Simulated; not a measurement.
# Mg2H3: one candidate structure, part 2 of 4

Where does Mg2H3 go from the start given, A-type sesquioxide type (P-3m1, No. 164)?

DFT PBE, scalar-relativistic, plane waves, PAW. The steps go on from the part before.

### Step 3. The relaxation

input.yaml reads:

```yaml
crystal:
  lattice:
    - [3.4280960636, 0.0, 0.0]
    - [-1.7140480318, 2.9688182777, 0.0]
    - [0.0, 0.0, 5.3335606269]
  atoms:
    - { symbol: Mg, position: [0.3333333333, 0.6666666667, 0.245] }
    - { symbol: Mg, position: [0.6666666667, 0.3333333333, 0.755] }
    - { symbol: H, position: [0.0, 0.0, 0.0] }
    - { symbol: H, position: [0.3333333333, 0.6666666667, 0.645] }
    - { symbol: H, position: [0.6666666667, 0.3333333333, 0.355] }
basis:
  ecutwfc: 420
kpoints:
  mp_grid: { grid: [12, 12, 8] }
hamiltonian:
  xc: pbe
scf:
  occupations: { method: gaussian, width: 0.1 }
output:
  forces: true
  stress: true
  eigenvalues: true
relax:
  adjacent_minimum: "off"
  f_tol: 0.01
  max_steps: 80
  cell: { stress_tol: 0.05 }
```

Command:

```sh
dft run input.yaml --threads 1 --pin off --max-ram 2560MiB --backend cpu --events-out ev --progress --plain --runs-dir out
```

Output:

```text
Warning: RAYON_NUM_THREADS=1 ignored (pool sized by the plan → 1); use --threads N
Engine: dft, aarch64-unknown-linux-gnu
Pseudopotentials: kind: paw
Pseudopotential: Mg, paw, valence charge 10, recommended cutoff 420 eV (normal), Mg.paw
Pseudopotential: H, paw, valence charge 1, recommended cutoff 420 eV (normal), H.paw
Functional definition: PBE
  parameter kappa = 0.804
  parameter beta = 0.06672455060314922
  exchange = pbe_x(kappa = kappa, mu = beta*pi^2/3)
  correlation = pbe_c(beta = beta)
Crystal: 5 atoms, lattice volume = 54.282 Å³
Basis set: ecut = 420 eV, 1085 PW (Γ), exchange–correlation on 48×48×72 points (8 copies of the dense FFT grid, shifted against one another)
Bands: 17, of which v1, the nominal top of the filled ones, is band 12 counted from 1 (11 counted from 0)
Symmetry: 12 space group operations
Space group: P-3m1 (ITA 164), of the structure as read, at distance tolerance 3.8e-5 Å
k-points: 131 of 1152
Non-local potential: Mg, projectors of the file, l = 0: 3, l = 1: 2, l = 2: 1
Non-local potential: H, projectors of the file, l = 0: 2, l = 1: 1
PAW form: soft (Blöchl's): semilocal exchange-correlation on the pseudo side does not see the compensation charge
PAW one-centre angular grid: Mg, 110 points (default); XC on 64 Gauss nodes
PAW one-centre angular grid: H, 110 points (default); XC on 64 Gauss nodes
Initial density: superposition of atomic densities (neutral atoms: chi_scale 0, normalization atom), corrected by the library's trained network
Initial wavefunctions: pseudopotential atomic-orbital guess
Functional: x = pbe(κ = 0.804, μ = 0.2195149727645171), c = pbe(β = 0.06672455060314922)
SCF iter   1: F=—  HF=-3895.128613 eV  |F-HF|=—  |Δ(HF+E_count)|=         —  Δρ=2.09e-3  dr2=3.82e-3  ethr=1.77e-3  ⟨swp⟩=5.1  Hψ=10549  notcnv=0
preconditioner: auto → Kerker (q_TF=auto, 2.364 Å⁻¹)  [metal: Δε(μ)=0.015 eV  Ē_g=9.210 eV  σ=0.100 eV  W_gap=0.09  n_scr=10 (ndim 8)  ℏωp=13.3 eV  f_vac=0.000  D(μ)=0.96/eV (n_scr^D=2)]
SCF iter   2: F=—  HF=-3895.127589 eV  |F-HF|=—  |Δ(HF+E_count)|=   1.02e-3  Δρ=1.30e-3  dr2=1.70e-3  ethr=1.66e-5  ⟨swp⟩=1.5  Hψ=3363  notcnv=0
SCF iter   3: F=—  HF=-3895.127385 eV  |F-HF|=—  |Δ(HF+E_count)|=   2.04e-4  Δρ=3.23e-4  dr2=7.70e-5  ethr=7.39e-6  ⟨swp⟩=2.0  Hψ=2388  notcnv=0
SCF iter   4: F=—  HF=-3895.127434 eV  |F-HF|=—  |Δ(HF+E_count)|=   4.93e-5  Δρ=1.04e-4  dr2=1.36e-5  ethr=3.35e-7  ⟨swp⟩=2.1  Hψ=3569  notcnv=0
SCF iter   5: F=—  HF=-3895.127432 eV  |F-HF|=—  |Δ(HF+E_count)|=   2.01e-6  Δρ=3.66e-5  dr2=3.26e-7  ethr=5.91e-8  ⟨swp⟩=2.0  Hψ=2329  notcnv=0
SCF iter   6: F=-3895.127432 eV  HF=-3895.127432 eV  |F-HF|=3.90e-8  |Δ(HF+E_count)|=  2.52e-10  Δρ=8.79e-6  dr2=6.82e-8  ethr=4.35e-10  ⟨swp⟩=7.1  Hψ=9988  notcnv=0
SCF 1 converged in 6 iterations: F = -3895.127432 eV  dr2 = 6.82e-8
relax step   1: F+E_penalty+E_count = -3895.12743193 eV  Δ(F+E_penalty+E_count) = +0.000e0 eV  max|allowed force component| = 1.238e-1 eV/Å  Δτ_max = 0.0000 Å  P = -3.541 GPa  Ω = 54.282 Å³  (6 SCF iters, dr2 threshold 1.00e-7 eV, accepted)
Crystal: 5 atoms, lattice volume = 49.078 Å³
Basis set: ecut = 420 eV, 989 PW (Γ), exchange–correlation on 48×48×72 points (8 copies of the dense FFT grid, shifted against one another)
Initial density: handed on by an earlier stage of this run
Initial wavefunctions: those handed on with the density
iter 1 solved again at ethr=1.37e-4 eV; its pass at ethr=3.10e-3 eV (dr2=3.15e-2 eV) is discarded
SCF iter   1: F=—  HF=-3895.200030 eV  |F-HF|=—  |Δ(HF+E_count)|=         —  Δρ=7.90e-3  dr2=3.17e-2  ethr=1.37e-4  ⟨swp⟩=1.0  Hψ=14022  notcnv=0
preconditioner: auto → Kerker (q_TF=auto, 2.405 Å⁻¹)  [metal: Δε(μ)=0.044 eV  Ē_g=9.906 eV  σ=0.100 eV  W_gap=0.25  n_scr=10 (ndim 8)  ℏωp=14.0 eV  f_vac=0.000  D(μ)=0.74/eV (n_scr^D=2)]
SCF iter   2: F=—  HF=-3895.192631 eV  |F-HF|=—  |Δ(HF+E_count)|=   7.40e-3  Δρ=4.44e-3  dr2=1.20e-2  ethr=1.37e-4  ⟨swp⟩=1.0  Hψ=2227  notcnv=0
SCF iter   3: F=—  HF=-3895.188572 eV  |F-HF|=—  |Δ(HF+E_count)|=   4.06e-3  Δρ=6.87e-4  dr2=2.41e-4  ethr=5.23e-5  ⟨swp⟩=2.0  Hψ=2633  notcnv=0
SCF iter   4: F=—  HF=-3895.188685 eV  |F-HF|=—  |Δ(HF+E_count)|=   1.13e-4  Δρ=1.80e-4  dr2=1.37e-5  ethr=1.05e-6  ⟨swp⟩=2.6  Hψ=3627  notcnv=0
SCF iter   5: F=—  HF=-3895.188677 eV  |F-HF|=—  |Δ(HF+E_count)|=   8.15e-6  Δρ=5.82e-5  dr2=2.05e-6  ethr=5.95e-8  ⟨swp⟩=2.0  Hψ=3290  notcnv=0
SCF iter   6: F=-3895.188677 eV  HF=-3895.188677 eV  |F-HF|=2.35e-8  |Δ(HF+E_count)|=   2.46e-7  Δρ=1.74e-5  dr2=1.91e-7  ethr=2.17e-9  ⟨swp⟩=6.6  Hψ=11692  notcnv=0
SCF 2 converged in 6 iterations: F = -3895.188677 eV  dr2 = 1.91e-7
relax step   2: F+E_penalty+E_count = -3895.18867678 eV  Δ(F+E_penalty+E_count) = -6.124e-2 eV  max|allowed force component| = 7.134e-2 eV/Å  Δτ_max = 0.0282 Å  P = +1.431 GPa  Ω = 49.078 Å³  energy of the carried Pulay correction = +3.625e-3 eV  (6 SCF iters, dr2 threshold 5.00e-7 eV, accepted)
Crystal: 5 atoms, lattice volume = 50.375 Å³
iter 1 solved again at ethr=2.90e-5 eV; its pass at ethr=3.10e-3 eV (dr2=6.66e-3 eV) is discarded
SCF iter   1: F=—  HF=-3895.196676 eV  |F-HF|=—  |Δ(HF+E_count)|=         —  Δρ=3.34e-3  dr2=6.67e-3  ethr=2.90e-5  ⟨swp⟩=1.0  Hψ=13396  notcnv=0
preconditioner: auto → Kerker (q_TF=auto, 2.394 Å⁻¹)  [metal: Δε(μ)=0.039 eV  Ē_g=9.681 eV  σ=0.100 eV  W_gap=0.22  n_scr=10 (ndim 8)  ℏωp=13.8 eV  f_vac=0.000  D(μ)=0.84/eV (n_scr^D=2)]
SCF iter   2: F=—  HF=-3895.195493 eV  |F-HF|=—  |Δ(HF+E_count)|=   1.18e-3  Δρ=1.94e-3  dr2=2.72e-3  ethr=2.90e-5  ⟨swp⟩=1.0  Hψ=2227  notcnv=0
SCF iter   3: F=—  HF=-3895.194683 eV  |F-HF|=—  |Δ(HF+E_count)|=   8.10e-4  Δρ=2.89e-4  dr2=4.26e-5  ethr=1.18e-5  ⟨swp⟩=2.0  Hψ=2518  notcnv=0
SCF iter   4: F=—  HF=-3895.194796 eV  |F-HF|=—  |Δ(HF+E_count)|=   1.12e-4  Δρ=4.91e-5  dr2=1.48e-6  ethr=1.85e-7  ⟨swp⟩=2.0  Hψ=2627  notcnv=0
SCF iter   5: F=-3895.194796 eV  HF=-3895.194796 eV  |F-HF|=3.17e-8  |Δ(HF+E_count)|=   3.73e-7  Δρ=1.73e-5  dr2=1.38e-7  ethr=2.17e-9  ⟨swp⟩=6.0  Hψ=11633  notcnv=0
SCF 3 converged in 5 iterations: F = -3895.194796 eV  dr2 = 1.38e-7
relax step   3: F+E_penalty+E_count = -3895.19479604 eV  Δ(F+E_penalty+E_count) = -6.119e-3 eV  max|allowed force component| = 2.626e-2 eV/Å  Δτ_max = 0.0290 Å  P = -0.031 GPa  Ω = 50.375 Å³  energy of the carried Pulay correction = +2.688e-3 eV  (5 SCF iters, dr2 threshold 5.00e-7 eV, accepted)
Crystal: 5 atoms, lattice volume = 50.471 Å³
iter 1 solved again at ethr=1.39e-6 eV; its pass at ethr=3.10e-3 eV (dr2=3.19e-4 eV) is discarded
SCF iter   1: F=—  HF=-3895.195273 eV  |F-HF|=—  |Δ(HF+E_count)|=         —  Δρ=8.33e-4  dr2=2.99e-4  ethr=1.39e-6  ⟨swp⟩=2.0  Hψ=13278  notcnv=0
preconditioner: auto → Kerker (q_TF=auto, 2.393 Å⁻¹)  [metal: Δε(μ)=0.073 eV  Ē_g=9.686 eV  σ=0.100 eV  W_gap=0.39  n_scr=10 (ndim 8)  ℏωp=13.8 eV  f_vac=0.000  D(μ)=0.79/eV (n_scr^D=2)]
SCF iter   2: F=—  HF=-3895.195246 eV  |F-HF|=—  |Δ(HF+E_count)|=   2.74e-5  Δρ=4.92e-4  dr2=1.21e-4  ethr=1.30e-6  ⟨swp⟩=1.0  Hψ=2227  notcnv=0
SCF iter   3: F=—  HF=-3895.195349 eV  |F-HF|=—  |Δ(HF+E_count)|=   1.03e-4  Δρ=6.07e-5  dr2=1.52e-6  ethr=5.27e-7  ⟨swp⟩=1.8  Hψ=2446  notcnv=0
SCF iter   4: F=-3895.195349 eV  HF=-3895.195349 eV  |F-HF|=4.13e-9  |Δ(HF+E_count)|=   1.23e-8  Δρ=1.21e-5  dr2=6.07e-8  ethr=1.21e-9  ⟨swp⟩=5.7  Hψ=10890  notcnv=0
SCF 4 converged in 4 iterations: F = -3895.195349 eV  dr2 = 6.07e-8
relax step   4: F+E_penalty+E_count = -3895.19534896 eV  Δ(F+E_penalty+E_count) = -5.529e-4 eV  max|allowed force component| = 2.561e-2 eV/Å  Δτ_max = 0.0110 Å  P = -0.099 GPa  Ω = 50.471 Å³  energy of the carried Pulay correction = +2.619e-3 eV  (4 SCF iters, dr2 threshold 2.79e-7 eV, accepted)
Crystal: 5 atoms, lattice volume = 50.380 Å³
iter 1 solved again at ethr=4.62e-7 eV; its pass at ethr=3.10e-3 eV (dr2=1.06e-4 eV) is discarded
SCF iter   1: F=—  HF=-3895.195513 eV  |F-HF|=—  |Δ(HF+E_count)|=         —  Δρ=4.14e-4  dr2=1.06e-4  ethr=4.62e-7  ⟨swp⟩=3.5  Hψ=13752  notcnv=0
preconditioner: auto → Kerker (q_TF=auto, 2.394 Å⁻¹)  [metal: Δε(μ)=0.068 eV  Ē_g=9.697 eV  σ=0.100 eV  W_gap=0.37  n_scr=10 (ndim 8)  ℏωp=13.8 eV  f_vac=0.000  D(μ)=0.80/eV (n_scr^D=2)]
SCF iter   2: F=—  HF=-3895.195504 eV  |F-HF|=—  |Δ(HF+E_count)|=   9.23e-6  Δρ=2.38e-4  dr2=4.70e-5  ethr=4.61e-7  ⟨swp⟩=1.0  Hψ=2227  notcnv=0
SCF iter   3: F=—  HF=-3895.195613 eV  |F-HF|=—  |Δ(HF+E_count)|=   1.09e-4  Δρ=3.72e-5  dr2=9.45e-7  ethr=2.04e-7  ⟨swp⟩=1.8  Hψ=2396  notcnv=0
SCF iter   4: F=—  HF=-3895.195612 eV  |F-HF|=—  |Δ(HF+E_count)|=   9.03e-7  Δρ=7.38e-6  dr2=3.07e-8  ethr=1.85e-10  ⟨swp⟩=3.8  Hψ=9124  notcnv=0
SCF iter   5: F=-3895.195612 eV  HF=-3895.195612 eV  |F-HF|=3.03e-10  |Δ(HF+E_count)|=   4.96e-9  Δρ=2.62e-6  dr2=3.36e-9  ethr=1.33e-10  ⟨swp⟩=2.0  Hψ=7099  notcnv=0
SCF 5 converged in 5 iterations: F = -3895.195612 eV  dr2 = 3.36e-9
relax step   5: F+E_penalty+E_count = -3895.19561189 eV  Δ(F+E_penalty+E_count) = -2.629e-4 eV  max|allowed force component| = 4.360e-3 eV/Å  Δτ_max = 0.0048 Å  P = -0.000 GPa  Ω = 50.380 Å³  energy of the carried Pulay correction = +2.684e-3 eV  (5 SCF iters, dr2 threshold 4.26e-8 eV, accepted)
Initial wavefunctions: pseudopotential atomic-orbital guess (no wavefunctions were taken with the density)
iter 1 solved again at ethr=2.76e-8 eV; its pass at ethr=3.10e-3 eV (dr2=6.35e-6 eV) is discarded
SCF iter   1: F=—  HF=-3895.193414 eV  |F-HF|=—  |Δ(HF+E_count)|=         —  Δρ=1.75e-4  dr2=1.54e-6  ethr=2.76e-8  ⟨swp⟩=3.5  Hψ=16076  notcnv=0
preconditioner: auto → Kerker (q_TF=auto, 2.394 Å⁻¹)  [metal: Δε(μ)=0.070 eV  Ē_g=9.697 eV  σ=0.100 eV  W_gap=0.38  n_scr=10 (ndim 8)  ℏωp=13.8 eV  f_vac=0.000  D(μ)=0.80/eV (n_scr^D=2)]
SCF iter   2: F=—  HF=-3895.193542 eV  |F-HF|=—  |Δ(HF+E_count)|=   1.28e-4  Δρ=9.31e-5  dr2=4.23e-7  ethr=6.69e-9  ⟨swp⟩=2.0  Hψ=3473  notcnv=0
SCF iter   3: F=—  HF=-3895.193546 eV  |F-HF|=—  |Δ(HF+E_count)|=   4.00e-6  Δρ=3.10e-6  dr2=8.93e-10  ethr=1.84e-9  ⟨swp⟩=2.0  Hψ=2687  notcnv=0
SCF iter   4: F=—  HF=-3895.193546 eV  |F-HF|=—  |Δ(HF+E_count)|=   6.62e-9  Δρ=7.31e-7  dr2=1.62e-10  ethr=1.00e-12  ⟨swp⟩=5.5  Hψ=8662  notcnv=0
SCF iter   5: F=-3895.193546 eV  HF=-3895.193546 eV  |F-HF|=6.37e-12  |Δ(HF+E_count)|=  4.36e-10  Δρ=1.37e-7  dr2=1.00e-11  ethr=1.00e-12  ⟨swp⟩=4.0  Hψ=6536  notcnv=0
SCF 6 converged in 5 iterations: F = -3895.193546 eV  dr2 = 1.00e-11
relax step   6: F+E_penalty+E_count = -3895.19354640 eV  Δ(F+E_penalty+E_count) = +2.065e-3 eV  max|allowed force component| = 4.226e-3 eV/Å  Δτ_max = 0.0000 Å  P = -0.035 GPa  Ω = 50.380 Å³  stress off target by 5.51e-2 GPa  SCF on the basis re-selected at this cell (its energy is not comparable with the rows above)  (5 SCF iters)
basis re-selected at this cell: Δ(F+E_penalty+E_count) = +2.065e-3 eV, ΔP = -0.034 GPa vs the last step (what re-selecting the basis moved, of the pressure what is left beyond the Pulay correction that the steps carried, after the strain that the cell walked since its last selection, with what the two solves' SCF thresholds leave and, on support functions, any second-order correction that the steps lacked; it is no measure of the basis error at this ecutwfc). This SCF's stress stands 5.51e-2 GPa from its target on what of the cell is left free (relax.cell.stress_tol is 5.00e-2 GPa) and its largest allowed force component is 4.23e-3 eV/Å (relax.f_tol is 1.00e-2 eV/Å): not within both, so this SCF does not close the relaxation
Crystal: 5 atoms, lattice volume = 50.351 Å³
iter 1 solved again at ethr=2.42e-8 eV; its pass at ethr=3.10e-3 eV (dr2=5.58e-6 eV) is discarded
SCF iter   1: F=—  HF=-3895.193464 eV  |F-HF|=—  |Δ(HF+E_count)|=         —  Δρ=9.87e-5  dr2=5.66e-6  ethr=2.42e-8  ⟨swp⟩=2.7  Hψ=13092  notcnv=0
preconditioner: auto → Kerker (q_TF=auto, 2.394 Å⁻¹)  [metal: Δε(μ)=0.069 eV  Ē_g=9.701 eV  σ=0.100 eV  W_gap=0.37  n_scr=10 (ndim 8)  ℏωp=13.8 eV  f_vac=0.000  D(μ)=0.80/eV (n_scr^D=2)]
SCF iter   2: F=—  HF=-3895.193580 eV  |F-HF|=—  |Δ(HF+E_count)|=   1.16e-4  Δρ=5.86e-5  dr2=2.69e-6  ethr=2.42e-8  ⟨swp⟩=2.0  Hψ=2574  notcnv=0
SCF iter   3: F=—  HF=-3895.193580 eV  |F-HF|=—  |Δ(HF+E_count)|=   5.11e-7  Δρ=1.06e-5  dr2=3.98e-8  ethr=1.17e-8  ⟨swp⟩=1.9  Hψ=2459  notcnv=0
SCF iter   4: F=-3895.193580 eV  HF=-3895.193580 eV  |F-HF|=2.65e-9  |Δ(HF+E_count)|=   6.27e-9  Δρ=2.01e-6  dr2=5.22e-9  ethr=3.30e-11  ⟨swp⟩=4.4  Hψ=7145  notcnv=0
SCF 7 converged in 4 iterations: F = -3895.193580 eV  dr2 = 5.22e-9
relax step   7: F+E_penalty+E_count = -3895.19357959 eV  Δ(F+E_penalty+E_count) = -3.319e-5 eV  max|allowed force component| = 1.296e-4 eV/Å  Δτ_max = 0.0011 Å  P = -0.001 GPa  Ω = 50.351 Å³  energy of the carried Pulay correction = +1.871e-5 eV  (4 SCF iters, dr2 threshold 7.59e-9 eV, accepted)
iter 1 solved again at ethr=2.77e-8 eV; its pass at ethr=3.10e-3 eV (dr2=6.38e-6 eV) is discarded
SCF iter   1: F=—  HF=-3895.193443 eV  |F-HF|=—  |Δ(HF+E_count)|=         —  Δρ=5.37e-5  dr2=3.21e-8  ethr=2.77e-8  ⟨swp⟩=3.5  Hψ=16077  notcnv=0
preconditioner: auto → Kerker (q_TF=auto, 2.394 Å⁻¹)  [metal: Δε(μ)=0.069 eV  Ē_g=9.701 eV  σ=0.100 eV  W_gap=0.38  n_scr=10 (ndim 8)  ℏωp=13.8 eV  f_vac=0.000  D(μ)=0.80/eV (n_scr^D=2)]
SCF iter   2: F=—  HF=-3895.193567 eV  |F-HF|=—  |Δ(HF+E_count)|=   1.24e-4  Δρ=2.73e-5  dr2=1.16e-8  ethr=1.40e-10  ⟨swp⟩=2.5  Hψ=3819  notcnv=0
SCF iter   3: F=—  HF=-3895.193570 eV  |F-HF|=—  |Δ(HF+E_count)|=   2.81e-6  Δρ=3.26e-6  dr2=1.15e-9  ethr=5.06e-11  ⟨swp⟩=2.1  Hψ=2690  notcnv=0
SCF iter   4: F=—  HF=-3895.193570 eV  |F-HF|=—  |Δ(HF+E_count)|=   3.88e-8  Δρ=3.63e-7  dr2=2.82e-10  ethr=4.98e-12  ⟨swp⟩=1.0  Hψ=2227  notcnv=0
SCF iter   5: F=-3895.193570 eV  HF=-3895.193570 eV  |F-HF|=1.73e-11  |Δ(HF+E_count)|=  6.41e-11  Δρ=1.89e-7  dr2=8.27e-12  ethr=1.00e-12  ⟨swp⟩=3.0  Hψ=7954  notcnv=0
SCF 8 converged in 5 iterations: F = -3895.193570 eV  dr2 = 8.27e-12
relax step   8: F+E_penalty+E_count = -3895.19357000 eV  Δ(F+E_penalty+E_count) = +9.590e-6 eV  max|allowed force component| = 6.475e-5 eV/Å  Δτ_max = 0.0000 Å  P = -0.001 GPa  Ω = 50.351 Å³  stress off target by 2.33e-3 GPa  SCF on the basis re-selected at this cell (its energy is not comparable with the rows above)  (5 SCF iters)
basis re-selected at this cell: Δ(F+E_penalty+E_count) = +9.590e-6 eV, ΔP = -0.000 GPa vs the last step (what re-selecting the basis moved, of the pressure what is left beyond the Pulay correction that the steps carried, after the strain that the cell walked since its last selection, with what the two solves' SCF thresholds leave and, on support functions, any second-order correction that the steps lacked; it is no measure of the basis error at this ecutwfc). This SCF's stress stands 2.33e-3 GPa from its target on what of the cell is left free (relax.cell.stress_tol is 5.00e-2 GPa) and its largest allowed force component is 6.47e-5 eV/Å (relax.f_tol is 1.00e-2 eV/Å): within both
SCF converged after 5 iterations
Free energy (F): -3895.193570 eV
Harris-Foulkes:  -3895.193570 eV  (|F-HF|=1.73e-11)
Internal energy: -3895.189575 eV  (E = F + TS)
E sigma→0 (E₀):  -3895.191572 eV
Entropy (-TS):   -0.003995 eV (-0.799 meV/atom)
Fermi energy:    6.577111 eV
--- Per-component energies (eV) ---
  E_band       = -716.775461
  E_kinetic    = 193.135725
  E_local      = -3234.870407  (includes V_loc(G=0)·N_el)
  E_nonlocal   = 194.980266
  E_hartree    = 1149.638134
  E_xc         = -85.542970
  E_vxc        = -110.539549  (∫ρ·V_xc dr)
  E_paw        = -586.662732  (= ΣΔE_a)
  E_vpaw       = -58.754036  (= ΣTr[D̂ρ^β])
  E_aug_tail   = -0.003718  (compensation charges beyond the density's cutoff)
  E_ewald      = -1525.863872
  E_smearing   = -0.003995  (= −TS)
  E_closure    = -0.000000  (closes the sum)
  Σ components = -3895.193570   (vs F -3895.193570, Δ=0.00e0)
--- Forces (eV/Å), atoms counted from 1 ---
  atom   1  Mg     0.00000000     0.00000000    -0.00006475
  atom   2  Mg    -0.00000000    -0.00000000     0.00006475
  atom   3  H      0.00000000    -0.00000000     0.00000000
  atom   4  H      0.00000000    -0.00000000    -0.00005835
  atom   5  H     -0.00000000     0.00000000     0.00005835
  max |Σ_I F_I| component: 1.45e-19 eV/Å
--- Stress (GPa, compression-positive) ---
       -0.002325       0.000000       0.000000
       -0.000000      -0.002325       0.000000
        0.000000       0.000000       0.001909
  P = ⅓ Tr σ = -0.0009 GPa (-0.009 kbar)
--- Band table (eV; the first three rows and the last of 131) ---
  k-point 0: bands = ["-70.2945", "-70.2926", "-37.0695", "-37.0458", "-37.0382", "-37.0382", "-37.0347", "-37.0347", "-3.7448", "0.7045", "0.9618", "11.4843", "11.8552", "14.9945", "14.9945", "15.1068", "15.1068"]
  k-point 1: bands = ["-70.2945", "-70.2927", "-37.0686", "-37.0467", "-37.0381", "-37.0381", "-37.0348", "-37.0348", "-3.6693", "-0.1754", "1.9023", "11.1076", "12.1441", "15.0250", "15.0250", "15.1896", "15.1896"]
  k-point 2: bands = ["-70.2943", "-70.2929", "-37.0661", "-37.0493", "-37.0377", "-37.0377", "-37.0352", "-37.0352", "-3.4444", "-1.0746", "2.9469", "10.4472", "12.5500", "14.6531", "15.1248", "15.1248", "15.1878"]
  k-point 130: bands = ["-70.2922", "-70.2922", "-37.0598", "-37.0598", "-37.0490", "-37.0484", "-37.0452", "-37.0452", "1.0064", "1.0064", "1.5764", "5.9191", "6.2457", "6.2457", "13.1050", "13.2823", "13.2823"]
--- Relaxed structure (6 steps of the walk, 6 accepted, 2 SCFs on fresh bases) ---
  F+E_penalty+E_count = -3895.19357000 eV   max|allowed force component| = 6.475e-5 eV/Å   (the final SCF, on the basis selected at the relaxed cell)
  cell:  # Å, volume = 50.3508 Å³
    - [3.293344806281936, -1.1508519547537014e-32, -1.5059037393739514e-17]
    - [-1.646672403140968, 2.8521202656616977, 7.529518696869754e-18]
    - [-2.342941604670106e-17, 3.255524911245569e-33, 5.360451393077525]
  atoms:
    - { symbol: Mg, position: [0.33333333333333326, 0.6666666666666665, 0.24796102532605624] }
    - { symbol: Mg, position: [0.6666666666666665, 0.33333333333333326, 0.7520389746739436] }
    - { symbol: H, position: [1.7737651637730068e-34, -1.1622888843072843e-34, -1.3009871621053063e-19] }
    - { symbol: H, position: [0.33333333333333326, 0.6666666666666665, 0.6481555320403669] }
    - { symbol: H, position: [0.6666666666666665, 0.33333333333333326, 0.3518444679596331] }
```

Wall time 47 s (1 thread of Arm Neoverse V1, shared host); peak memory 0.38 GiB.

Relaxation path:

| step | energy from step 1 (eV/cell) | largest force component (eV/Å) | pressure (GPa) | volume (Å³) |
| --- | --- | --- | --- | --- |
| 1 | 0.0000 | 0.1238 | -3.54 | 54.28 |
| 2 | -0.0612 | 0.0713 | 1.43 | 49.08 |
| 3 | -0.0674 | 0.0263 | -0.03 | 50.37 |
| 4 | -0.0679 | 0.0256 | -0.10 | 50.47 |
| 5 | -0.0682 | 0.0044 | 0.00 | 50.38 |
| 6 | -0.0661 | 0.0042 | -0.03 | 50.38 |
| 7 | -0.0661 | 0.0001 | 0.00 | 50.35 |
| 8 | -0.0661 | 0.0001 | 0.00 | 50.35 |

Step 1 is the start. Steps 6, 8 each repeat the geometry before them on a plane-wave basis chosen anew, so the energy can jump there without any move.

|  | before | after | change |
| --- | --- | --- | --- |
| a (Å) | 3.428 | 3.293 | -3.9 % |
| b (Å) | 3.428 | 3.293 | -3.9 % |
| c (Å) | 5.334 | 5.360 | +0.5 % |
| volume (Å³/atom) | 10.86 | 10.07 | -7.2 % |
| shortest distance (Å) | 2.064 | 1.981 | -4.0 % |
| space group (0.01 Å) | P-3m1 | P-3m1 | same |

The run keeps the 12 symmetry operations of the start, so it could not have lowered the symmetry.

(Continued in part 3 of 4.)
